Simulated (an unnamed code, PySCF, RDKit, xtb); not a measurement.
# Which structure has the formula [SiHSF2]+?, part 2 of 2

Only the formula [SiHSF2]+ is given (charge +1). Aim: find the structure of lowest free energy at 298.15 K, then its properties.

xtb, the unnamed code and PySCF; isolated molecules.

## Step 13: Frequencies after a tight-binding relaxation (GFN2-xTB)

Input file start.xyz:

```xyz
5
c914a
F     -1.836704    -0.541793    -1.720600
F     -2.329237     1.204031     0.200306
S     -0.206521    -0.952757     0.964395
Si    -1.532000    -0.053434    -0.267044
H      0.096595    -1.884140     0.015732
```

Launch:

```sh
$ xtb start.xyz --gfn 2 --ohess tight --chrg 1
```

Output (excerpt; [...] marks lines left out):

```text
* xtb version 6.7.1
[...]
          :  # basis functions                  29          :
[...]
          :  # electrons                        24          :
[...]
          :  Hamiltonian                  GFN2-xTB          :
[...]
          :  net charge                          1          :
          :  unpaired electrons                  0          :
[...]
   *** convergence criteria satisfied after 13 iterations ***
[...]
   *** GEOMETRY OPTIMIZATION CONVERGED AFTER 10 ITERATIONS ***
[...]
   *** convergence criteria satisfied after 3 iterations ***
[...]
         ::                     SUMMARY                     ::
         :::::::::::::::::::::::::::::::::::::::::::::::::::::
         :: total energy             -14.585497317597 Eh    ::
         :: gradient norm              0.000100478970 Eh/a0 ::
         :: HOMO-LUMO gap              4.061993171144 eV    ::
         ::.................................................::
         :: SCC energy               -14.647583792195 Eh    ::
         :: -> isotropic ES            0.148603583479 Eh    ::
         :: -> anisotropic ES         -0.002380755349 Eh    ::
         :: -> anisotropic XC         -0.010636414643 Eh    ::
         :: -> dispersion             -0.002439345355 Eh    ::
         :: repulsion energy           0.062086474599 Eh    ::
         :: add. restraining           0.000000000000 Eh    ::
         :: total charge               1.000000000000 e     ::
         :::::::::::::::::::::::::::::::::::::::::::::::::::::
[...]
        12        2.0000           -0.6570328             -17.8788 (HOMO)
        13                         -0.5077574             -13.8168 (LUMO)
[...]
     #   Z          covCN         q      C6AA      α(0)
     1   9 F        0.705    -0.072    10.004     3.735
     2   9 F        0.706    -0.056     9.857     3.707
     3  16 S        1.802     0.214   132.621    19.383
     4  14 Si       2.292     0.655   170.816    28.190
     5   1 H        0.921     0.259     0.844     1.437
[...]
          | TOTAL ENERGY              -14.585497317597 Eh   |
          | TOTAL ENTHALPY            -14.564489644912 Eh   |
          | TOTAL FREE ENERGY         -14.600218041906 Eh   |
          | GRADIENT NORM               0.000100483181 Eh/α |
[...]
```

## Step 14: Electronic excitations (TD-CAM-B3LYP/def2-SVPD)

An in-house driver calls PySCF's response routines at TD-CAM-B3LYP/def2-SVPD; it has no typed input.

Output:

```text
coarse grid: 6040 points
cycle   1  E = -887.1752209074  dE =  7.949e-01  |g| = 7.099e-01  |ddm| = 2.652e+00
cycle   2  E = -887.1429319383  dE =  3.229e-02  |g| = 9.392e-01  |ddm| = 1.741e+00
cycle   3  E = -887.2931257553  dE = -1.502e-01  |g| = 8.501e-02  |ddm| = 8.001e-01
cycle   4  E = -887.2944159214  dE = -1.290e-03  |g| = 1.935e-02  |ddm| = 1.298e-01
cycle   5  E = -887.2945274351  dE = -1.115e-04  |g| = 8.196e-03  |ddm| = 3.914e-02
cycle   6  E = -887.2945489263  dE = -2.149e-05  |g| = 9.145e-04  |ddm| = 1.408e-02
cycle   7  E = -887.2945495302  dE = -6.040e-07  |g| = 5.468e-04  |ddm| = 2.548e-03
final grid: 52256 points
cycle   8  E = -887.3881576711  dE = -5.179e-06  |g| = 2.371e-03  |ddm| = 1.355e-02
cycle   9  E = -887.3881571123  dE =  5.587e-07  |g| = 3.109e-03  |ddm| = 2.961e-03
cycle  10  E = -887.3881585829  dE = -1.471e-06  |g| = 1.074e-04  |ddm| = 1.878e-03
cycle  11  E = -887.3881585859  dE = -2.989e-09  |g| = 4.644e-05  |ddm| = 2.260e-04
cycle  12  E = -887.3881585865  dE = -5.366e-10  |g| = 2.464e-05  |ddm| = 7.562e-05
converged SCF energy = -887.3881585865

Static polarisability (au): isotropic 37.062, principal 29.718 34.561 46.908

Singlet excitations
state   eV       nm        f      main configurations
  1   5.5574    223.1   0.02124   H->L 0.97
  2   6.4434    192.4   0.06193   H->L+1 0.86, H-1->L 0.11
  3   7.2686    170.6   0.00708   H->L+2 0.96
  4   8.1417    152.3   0.01365   H-1->L+1 0.96
  5   8.3727    148.1   0.21774   H-1->L 0.79, H-2->L 0.09
  6   8.6904    142.7   0.01026   H->L+3 0.95
  7   9.3736    132.3   0.00099   H-2->L+1 0.96
  8   9.4105    131.8   0.12754   H-2->L 0.66, H-3->L 0.16, H-1->L+2 0.08

Triplet excitations (Tamm-Dancoff, eV): 4.9592 5.0995 6.7558
```

The roots found:

```tsv
excited state	energy (eV)	strength
1	5.557	0.0212
2	6.443	0.0619
3	7.269	0.0071
4	8.142	0.0137
5	8.373	0.2177
6	8.690	0.0103
7	9.374	0.0010
8	9.411	0.1275
```

## Step 15: NMR shieldings (GIAO PBE0/pcSseg-1)

An in-house driver calls PySCF's response routines at GIAO PBE0/pcSseg-1; it has no typed input.

Output:

```text
coarse grid: 6040 points
cycle   1  E = -887.1286663768  dE =  8.316e-01  |g| = 7.358e-01  |ddm| = 2.300e+00
cycle   2  E = -886.9921912146  dE =  1.365e-01  |g| = 1.226e+00  |ddm| = 1.383e+00
cycle   3  E = -887.2374200138  dE = -2.452e-01  |g| = 7.413e-02  |ddm| = 7.588e-01
cycle   4  E = -887.2382570246  dE = -8.370e-04  |g| = 3.275e-02  |ddm| = 9.618e-02
cycle   5  E = -887.2385253996  dE = -2.684e-04  |g| = 9.324e-03  |ddm| = 4.572e-02
cycle   6  E = -887.2385482677  dE = -2.287e-05  |g| = 9.266e-04  |ddm| = 1.134e-02
cycle   7  E = -887.2385484539  dE = -1.862e-07  |g| = 3.686e-04  |ddm| = 9.601e-04
final grid: 52256 points
cycle   8  E = -887.2749630466  dE = -1.837e-05  |g| = 3.455e-03  |ddm| = 1.331e-02
cycle   9  E = -887.2749616093  dE =  1.437e-06  |g| = 3.940e-03  |ddm| = 8.001e-03
cycle  10  E = -887.2749656396  dE = -4.030e-06  |g| = 4.851e-04  |ddm| = 4.818e-03
cycle  11  E = -887.2749656964  dE = -5.683e-08  |g| = 1.155e-04  |ddm| = 4.775e-04
cycle  12  E = -887.2749656980  dE = -1.559e-09  |g| = 5.220e-05  |ddm| = 9.455e-05
cycle  13  E = -887.2749656985  dE = -4.800e-10  |g| = 7.883e-06  |ddm| = 3.962e-05
converged SCF energy = -887.2749656985

GIAO shielding tensors (ppm)
atom      isotropic    diamagn.    paramagn.     s11        s22        s33       span
  0 F      240.584     465.032    -224.448    135.039    197.850    388.863    253.825
  1 F      248.676     464.168    -215.491    141.826    214.349    389.853    248.027
  2 S      675.717    1055.695    -379.978    560.875    669.521    796.754    235.880
  3 Si     321.612     877.867    -556.256    211.540    286.637    466.657    255.117
  4 H       27.225      26.703       0.522     19.696     23.463     38.517     18.822
```

Isotropic shieldings, averaged over atoms that the bond graph makes equivalent (absolute, not shifts):

```tsv
atoms	shielding (ppm)
F1, F2	244.6
S3	675.7
Si4	321.6
H5	27.23
```

## Step 16: One electron fewer at the same geometry (PBE0/def2-TZVPD)

Input file input.yaml:

```yaml
crystal:
  periodic: [false, false, false]
  atoms:
    - {symbol: F, position_ang: [-1.836704, -0.541793, -1.720600]}
    - {symbol: F, position_ang: [-2.329237, 1.204031, 0.200306]}
    - {symbol: S, position_ang: [-0.206521, -0.952757, 0.964395]}
    - {symbol: Si, position_ang: [-1.532000, -0.053434, -0.267044]}
    - {symbol: H, position_ang: [0.096595, -1.884140, 0.015732]}
basis:
  gaussian:
    orbitals: def2-TZVPD
magnetization:
  spin_polarized: true
  initial_magnetization: 1
total_charge: 2
hamiltonian:
  xc: pbe0
```

Launch:

```sh
$ dft run input.yaml --threads 1 --pin off --max-ram 2610MiB --events-out events.jsonl --progress --plain --runs-dir runs
```

Output:

```text
Warning: RAYON_NUM_THREADS=1 ignored (pool sized by the plan → 1); use --threads N
Functional definition: PBE0
  name "PBE0"
  parameter a = 0.25
  parameter kappa = 0.804
  parameter beta = 0.06672455060314922
  exchange = (1 - a)*pbe_x(kappa = kappa, mu = beta*pi^2/3) + a*exact_x
  correlation = pbe_c(beta = beta)
1056 factors; their error is unknown
mean field evaluation 1: about -24109.7172 eV, gradient 8.6e1 eV
mean field evaluation 2: about -23833.1897 eV, gradient 2.4e2 eV
mean field evaluation 4: about -24130.5701 eV, gradient 1.0e1 eV
mean field evaluation 8: about -24130.9934 eV, gradient 2.1e-1 eV
mean field evaluation 16: about -24131.0414 eV, gradient 3.7e-4 eV
mean field -24131.04138911 eV, -886.7994144425 hartree, gradient 1.2e-5 eV, S^2 0.755326; 0 other end points of the search recorded, 0 dependent functions left out
reference -24131.04141845 eV, -886.7994155207 hartree; 24, 23 occupied and 154, 155 virtual orbitals, 1056 factors
Total energy: -24131.04141845 eV, -886.7994155207 hartree
```

Wall time 22 s (1 thread of AMD EPYC (Zen 3), shared host); peak memory 0.46 GiB.

Difference from the parent: 17.91 eV.

## Step 17: One electron more at the same geometry (PBE0/def2-TZVPD)

Edit input.yaml of step 16 so:

```diff
@@ -11,2 +11,4 @@
     orbitals: def2-TZVPD
+hamiltonian:
+  xc: {name: PBE0}
 magnetization:
@@ -14,4 +16,3 @@
   initial_magnetization: 1
-total_charge: 2
-hamiltonian:
-  xc: pbe0
+scf:
+  lower_state_search: off
```

Launch:

```sh
$ dft run input.yaml --threads 1 --pin off --max-ram 2610MiB --events-out events.jsonl --progress --plain --runs-dir runs
```

Output (excerpt; [...] marks lines left out):

```text
Warning: RAYON_NUM_THREADS=1 ignored (pool sized by the plan → 1); use --threads N
Functional definition: PBE0
  name "PBE0"
[...]
1056 factors; their error is unknown
[...]
mean field -24155.23417549 eV, -887.6884829433 hartree, gradient 3.5e-6 eV, S^2 0.758091; 0 other end points of the search recorded, 0 dependent functions left out
reference -24155.23422622 eV, -887.6884848077 hartree; 25, 24 occupied and 153, 154 virtual orbitals, 1056 factors
Total energy: -24155.23422622 eV, -887.6884848077 hartree
Checks for a lower state left out: stability, starts, cluster_reference, orbital_swaps, neighbouring_geometries, increment
```

It took 17 s on 1 thread of AMD EPYC (Zen 3), shared host; peak memory 0.43 GiB.

Parent less the species with the added electron: 6.29 eV.

## Step 18: The triplet at the same geometry (PBE0/def2-TZVPD)

Edit input.yaml of step 17 so:

```diff
@@ -11,8 +11,7 @@
     orbitals: def2-TZVPD
+magnetization:
+  spin_polarized: true
+  initial_magnetization: 2
+total_charge: 1
 hamiltonian:
   xc: {name: PBE0}
-magnetization:
-  spin_polarized: true
-  initial_magnetization: 1
-scf:
-  lower_state_search: off
```

Launch:

```sh
$ dft run input.yaml --threads 1 --pin off --max-ram 2610MiB --events-out events.jsonl --progress --plain --runs-dir runs
```

Output:

```text
Warning: RAYON_NUM_THREADS=1 ignored (pool sized by the plan → 1); use --threads N
Functional definition: PBE0
  name "PBE0"
  parameter a = 0.25
  parameter kappa = 0.804
  parameter beta = 0.06672455060314922
  exchange = (1 - a)*pbe_x(kappa = kappa, mu = beta*pi^2/3) + a*exact_x
  correlation = pbe_c(beta = beta)
1056 factors; their error is unknown
mean field evaluation 1: about -24131.9845 eV, gradient 6.3e1 eV
mean field evaluation 2: about -24038.4711 eV, gradient 1.6e2 eV
mean field evaluation 4: about -24143.7302 eV, gradient 6.5e0 eV
mean field evaluation 8: about -24143.9085 eV, gradient 1.1e-1 eV
mean field evaluation 16: about -24143.9573 eV, gradient 1.7e-3 eV
mean field evaluation 32: about -24143.9573 eV, gradient 1.2e-5 eV
mean field -24143.95726486 eV, -887.2740641216 hartree, gradient 1.2e-5 eV, S^2 2.009396; 2 other end points of the search recorded, 0 dependent functions left out
reference -24143.95731472 eV, -887.2740659538 hartree; 25, 23 occupied and 153, 155 virtual orbitals, 1056 factors
Total energy: -24143.95731472 eV, -887.2740659538 hartree
```

It took 68 s on 1 thread of AMD EPYC (Zen 3), shared host; peak memory 0.66 GiB.

It lies 4.99 eV above the singlet.

## Step 19: Stability of the closed-shell solution (PBE0/def2-SVP)

Input file job.py:

```python
from pyscf import gto, dft

mol = gto.M(
    atom=[
    ('F', (-1.836704, -0.541793, -1.720600)),
    ('F', (-2.329237, 1.204031, 0.200306)),
    ('S', (-0.206521, -0.952757, 0.964395)),
    ('Si', (-1.532000, -0.053434, -0.267044)),
    ('H', (0.096595, -1.884140, 0.015732)),
],
    max_memory=1860,
    charge=1,
    verbose=3,
    spin=0,
    basis='def2-svp',
)

mf = dft.RKS(mol)
mf.xc = 'pbe0'
mf = mf.density_fit(auxbasis='def2-universal-jkfit')
mf.grids.level = 3
mf.max_cycle = 100
mf.kernel()
if not mf.converged:
    mf = mf.newton().run(mf.mo_coeff, mf.mo_occ)

energy = mf.e_tot
print(f'total energy: {energy:.8f} hartree')
mo_i, mo_e, stable_i, stable_e = mf.stability(internal=True, external=True, return_status=True)
print('stable: internal', stable_i, 'external', stable_e)
```

Launch:

```sh
$ OMP_NUM_THREADS=1 python job.py
```

Output:

```text
converged SCF energy = -886.945818180526
total energy: -886.94581818 hartree
<class 'pyscf.df.df_jk.DFRKS'> wavefunction is stable in the internal stability analysis
<class 'pyscf.df.df_jk.DFRKS'> wavefunction is stable in the real -> complex stability analysis
<class 'pyscf.df.df_jk.DFRKS'> wavefunction is stable in the RHF/RKS -> UHF/UKS stability analysis
stable: internal True external True
```

## Step 20: What came out

This closing draws on all 2 parts.

| quantity | value |
| --- | --- |
| lowest structure found | F[Si](F)=[SH+], singlet, Cs |
| next finalist | F/[SiH]=[S+]/F, singlet, 72.8 kcal/mol higher in G |
| share at equilibrium, among the finalists | 100.0 % |
| funnel | 13 starts, 9 minima at GFN2-xTB, 7 screening runs, 3 relaxed, 3 ranked |
| harmonic wavenumbers, lowest and highest (PBE0-D3(BJ)/def2-SVP) | 189 and 2640 cm⁻¹ |
| rotational constants, same geometry | 0.2475, 0.1131, 0.07761 cm⁻¹ |
| HOMO energy (PBE0/def2-TZVPD) | -15.38 eV |
| LUMO energy (PBE0/def2-TZVPD) | -8.28 eV |
| HOMO–LUMO gap (PBE0/def2-TZVPD) | 7.10 eV |
| lowest excitation (TD-CAM-B3LYP/def2-SVPD) | 5.56 eV (f = 0.021) |
| strongest of the states computed, same level | 8.37 eV (f = 0.218) |
| lowest triplet excitation, same level, Tamm-Dancoff | 4.96 eV |
| vertical ionisation energy | 17.91 eV |
| vertical recombination energy (electron added) | 6.29 eV |
| vertical triplet less singlet | +4.99 eV |

**Reading.** The search ends on `F[Si](F)=[SH+]`. Among the finalists first place is clear (72.8 kcal/mol); structures outside the list aren't covered. GFN2-xTB, HF/STO-3G, r2SCAN-D4/def2-SVP, PBE0-D3(BJ)/def2-SVP, HF/def2-TZVPP and MP2/def2-TZVPP already put its bonding pattern lowest among the structures in one piece. The search is not exhaustive (a finite list of starts, one conformer a finalist), so a lower isomer can't be ruled out.
